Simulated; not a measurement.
# TlCl: the cost of one run

Method: DFT PBE, scalar-relativistic, plane waves, PAW.

### 1 The starting structure

Symmetry: P4/mmm, No. 123, tetragonal system. The conventional cell has a = 3.511 Å, b = 3.511 Å, c = 4.642 Å, α = 90.00°, β = 90.00°, γ = 90.00°. Tl (site symmetry 4/mmm) has 8 Cl at 3.40 Å and 4 Tl at 3.51 Å as nearest neighbours. Around Cl (site symmetry 4/mmm) lie 8 Tl at 3.40 Å.

As a file:

```
Tl Cl
1.0
     3.51124    0.00000    0.00000
     0.00000    3.51124    0.00000
     0.00000    0.00000    4.64150
Tl Cl
1 1
Direct
  0.50000 0.50000 0.50000
  0.00000 0.00000 0.00000
```

Recipe of the guess: species swapped into a database cell of CeTl (P4/mmm, No. 123), with Cl on the Ce sites. Its size is a rough estimate.

### 2 A first look at the guess

input.yaml

```yaml
crystal:
  lattice:
    - [3.51124032, 0.0, 0.0]
    - [0.0, 3.51124032, 0.0]
    - [0.0, 0.0, 4.64150465]
  atoms:
    - { symbol: Tl, position: [0.5, 0.5, 0.5] }
    - { symbol: Cl, position: [0.0, 0.0, 0.0] }
basis:
  ecutwfc: 420
kpoints:
  mp_grid: { grid: [6, 6, 4] }
hamiltonian:
  xc: pbe
scf:
  occupations: { method: gaussian, width: 0.1 }
  lower_state_search: "off"
output:
  forces: true
  stress: true
  eigenvalues: true
```

Started as:

```
dft run input.yaml --threads 1 --pin off --max-ram 2048MiB --backend cpu --events-out ev --progress --plain --runs-dir out
```

**Question.** How long does this run take on 1 thread of Arm Neoverse V1, shared host, and how much memory does it need?

About 1.4 s, with a peak of 0.29 GiB.
